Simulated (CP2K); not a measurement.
# GeSi2H5OF (SMILES [OH][GeH]1[SiH2][SiH]1F): AM1

Aim: the vertical electron affinity of GeSi2H5OF at AM1, from 2 runs. 

The calculation is run with CP2K 2026.2.

3 further runs of the same task are left out: 2 that didn't finish, 1 set aside as unsound or not needed.

**1. The system as given**

The species is GeSi2H5OF (10 atoms), meant as a singlet with charge 0. As SMILES, `[OH][GeH]1[SiH2][SiH]1F`. The shape comes from a force field and isn't a relaxed structure. This is one conformer, not always the lowest.

Bond lengths: O1–Ge2 1.739 Å, Ge2–Si3 2.329 Å, Ge2–Si4 2.335 Å, Si3–Si4 2.219 Å, Si4–F5 1.750 Å, O1–H6 1.061 Å, Ge2–H7 1.578 Å, Si3–H8 1.528 Å, Si3–H9 1.424 Å, Si4–H10 1.397 Å. Some angles: O1–Ge2–Si3 112.0°, O1–Ge2–Si4 115.3°, Si3–Ge2–Si4 56.8°, Ge2–Si3–Si4 61.7°, Ge2–Si4–Si3 61.5°, Ge2–Si4–F5 109.7°, Si3–Si4–F5 109.4°, O1–Ge2–H7 120.2°, Si3–Ge2–H7 120.9°, Si4–Ge2–H7 116.0°.

**2. A single-point energy at AM1**

molecule.inp reads:

```
&FORCE_EVAL
  METHOD QS
  &DFT
    CHARGE 0
    MULTIPLICITY 1
    &QS
      METHOD AM1
      EPS_DEFAULT 1.0E-10
      &SE
        &COULOMB
          CUTOFF [angstrom] 50
          RC_RANGE [angstrom] 0
        &END
        &EXCHANGE
          CUTOFF [angstrom] 50
          RC_RANGE [angstrom] 0
        &END
      &END
    &END
    &POISSON
      PERIODIC NONE
      POISSON_SOLVER ANALYTIC
    &END
    &SCF
      SCF_GUESS ATOMIC
      EPS_SCF 1.0E-06
      MAX_SCF 40
      &OT ON
        MINIMIZER DIIS
        PRECONDITIONER FULL_SINGLE_INVERSE
      &END
      &OUTER_SCF
        EPS_SCF 1.0E-06
        MAX_SCF 10
      &END
    &END
    &PRINT
      &MOMENTS
        PERIODIC F
        REFERENCE COM
        MAX_MOMENT 1
      &END
      &MO_CUBES
        NLUMO 3
        NHOMO -1
        WRITE_CUBE F
      &END
      &HIRSHFELD OFF
      &END
    &END
  &END
  &SUBSYS
    &CELL
      ABC [angstrom] 19.4 19.6 19.9
      PERIODIC NONE
    &END
    &COORD
      O      8.232250    10.592550    11.586550
      Ge     9.854750    10.403950    10.989550
      Si    10.011350     8.690950     9.419950
      Si    10.126550    10.787050     8.702350
      F      8.592950    11.245350     7.995350
      H      7.998750    11.614150    11.421450
      H     11.084250    10.777650    11.904650
      H     11.401250     8.056050     9.440850
      H      8.784650     7.985850     9.259850
      H     11.325850    11.366750     8.282950
    &END
  &END
&END
&GLOBAL
  PROJECT_NAME molecule
  RUN_TYPE ENERGY
  PRINT_LEVEL MEDIUM
&END
```

Command:

```sh
$ OMP_NUM_THREADS=1 cp2k.psmp molecule.inp > molecule.out
```

What it wrote:

```text
CP2K| version string:                                       CP2K version 2026.2
[...]
 GLOBAL| Method name                                                        CP2K
[...]
 GLOBAL| Run type                                                         ENERGY
[...]
                             - Atoms:                                         10
[...]
                             - Spherical basis functions:                     25
[...]
 Number of electrons:                                                         30
[...]
     1 OT DIIS     0.80E-01    0.0     0.31986669       -37.3545036898 -3.74E+01
[...]
    30 OT DIIS     0.80E-01    0.0     0.00000079       -41.2754779085 -9.90E-11
  *** SCF run converged in    30 steps ***
  Core-core repulsion energy [eV]:                           1837.03386340541920
  Core Hamiltonian energy [eV]:                             -1833.21314241334630
  Two-electron integral energy [eV]:                        -2253.96718844602992
  Electronic energy [eV]:                                   -2960.19673663636149
  Total energy [eV]:                                        -1123.16287323094207
  Atomic reference energy [eV]:                              1120.06441203845566
  Heat of formation [kcal/mol]:                               -71.45221819576273
[...]
 SE_DIPOLE| Moment [Debye]         -2.92493957      -0.55031392       2.51762047
 SE_DIPOLE| Derivative [a.u.]       0.00000000       0.00000000       0.00000000
 *** WARNING in qs_scf_post_se.F:140 :: Printing of MO cube files not ***
 *** implemented for Semi-Empirical method.                           ***
 ENERGY| Total FORCE_EVAL ( QS ) energy [hartree]            -41.275477908497763
[...]
```

It took 0.63 s on 1 thread of Arm Neoverse V2, shared host.

**3. The doublet anion at the same level**

calc.inp reads:

```
&GLOBAL
   PROJECT_NAME calc
   RUN_TYPE ENERGY
   PRINT_LEVEL MEDIUM
&END GLOBAL

&FORCE_EVAL
   METHOD Quickstep
   &DFT
      CHARGE -1
      MULTIPLICITY 2
      UKS T
      &QS
         METHOD AM1
         EPS_DEFAULT 1.0E-10
         &SE
            &COULOMB
               CUTOFF [angstrom] 50
               RC_RANGE [angstrom] 0
            &END COULOMB
            &EXCHANGE
               CUTOFF [angstrom] 50
               RC_RANGE [angstrom] 0
            &END EXCHANGE
         &END SE
      &END QS
      &POISSON
         PERIODIC NONE
         POISSON_SOLVER ANALYTIC
      &END POISSON
      &SCF
         SCF_GUESS ATOMIC
         EPS_SCF 1.0E-06
         MAX_SCF 80
         ADDED_MOS 4
         &DIAGONALIZATION
            ALGORITHM STANDARD
         &END DIAGONALIZATION
         &MIXING
            METHOD DIRECT_P_MIXING
            ALPHA 0.4
         &END MIXING
      &END SCF
      &PRINT
         &MOMENTS
            PERIODIC F
            REFERENCE COM
            MAX_MOMENT 1
         &END MOMENTS
         &MO ON
            ENERGIES T
            OCCUPATION_NUMBERS T
            NDIGITS 6
            &EACH
               QS_SCF 0
            &END EACH
            ADD_LAST NUMERIC
         &END MO
         &HIRSHFELD OFF
         &END HIRSHFELD
      &END PRINT
   &END DFT
   &SUBSYS
      &CELL
         ABC [angstrom] 19.4 19.6 19.9
         PERIODIC NONE
      &END CELL
      &COORD
         O      8.232250    10.592550    11.586550
         Ge     9.854750    10.403950    10.989550
         Si    10.011350     8.690950     9.419950
         Si    10.126550    10.787050     8.702350
         F      8.592950    11.245350     7.995350
         H      7.998750    11.614150    11.421450
         H     11.084250    10.777650    11.904650
         H     11.401250     8.056050     9.440850
         H      8.784650     7.985850     9.259850
         H     11.325850    11.366750     8.282950
      &END COORD
   &END SUBSYS
&END FORCE_EVAL
```

Command:

```sh
$ OMP_NUM_THREADS=1 cp2k.psmp calc.inp > calc.out
```

What it wrote:

```text
CP2K| version string:                                       CP2K version 2026.2
[...]
 GLOBAL| Method name                                                        CP2K
[...]
 GLOBAL| Run type                                                         ENERGY
[...]
                             - Atoms:                                         10
[...]
                             - Spherical basis functions:                     25
[...]
 Number of electrons:                                                         16
[...]
     1 P_Mix/Diag. 0.40E+00    0.0     0.42780203       -36.7749291019 -3.68E+01
[...]
    60 DIIS/Diag.  0.99E-06    0.0     0.00000062       -41.3625064182 -3.11E-11
  *** SCF run converged in    60 steps ***
  Core-core repulsion energy [eV]:                           1837.03386340541920
  Core Hamiltonian energy [eV]:                             -1859.06758335282166
  Two-electron integral energy [eV]:                        -2206.99463893362508
  Electronic energy [eV]:                                   -2962.56490281963397
  Total energy [eV]:                                        -1125.53103941421500
  Atomic reference energy [eV]:                              1120.06441203845566
  Heat of formation [kcal/mol]:                              -126.06343206585200
[...]
 SE_DIPOLE| Moment [Debye]         -1.40005785      -1.06610927       0.30018227
 SE_DIPOLE| Derivative [a.u.]       0.00000000       0.00000000       0.00000000
 ENERGY| Total FORCE_EVAL ( QS ) energy [hartree]            -41.362506418174327
[...]
```

Run time: 0.32 s. Hardware: 1 thread of Arm Neoverse V2, shared host.

**4. Summary of results**

At AM1:

```
                                         quantity            value
                  singlet GeSi2H5OF: total energy     -41.27548 Eh
                 singlet GeSi2H5OF: dipole moment           3.90 D
             singlet GeSi2H5OF: heat of formation   -71.5 kcal/mol
                      doublet anion: total energy     -41.36251 Eh
doublet anion: HOMO energy (highest over α and β)         -2.67 eV
 doublet anion: LUMO energy (lowest over α and β)          3.49 eV
                 doublet anion: heat of formation  -126.1 kcal/mol
vertical electron affinity (to the doublet anion)         2.368 eV
```

What this shows: At fixed nuclei the extra electron is bound by 2.37 eV (55 kcal/mol). A minimal valence basis can't be trusted even for the sign of an electron affinity.
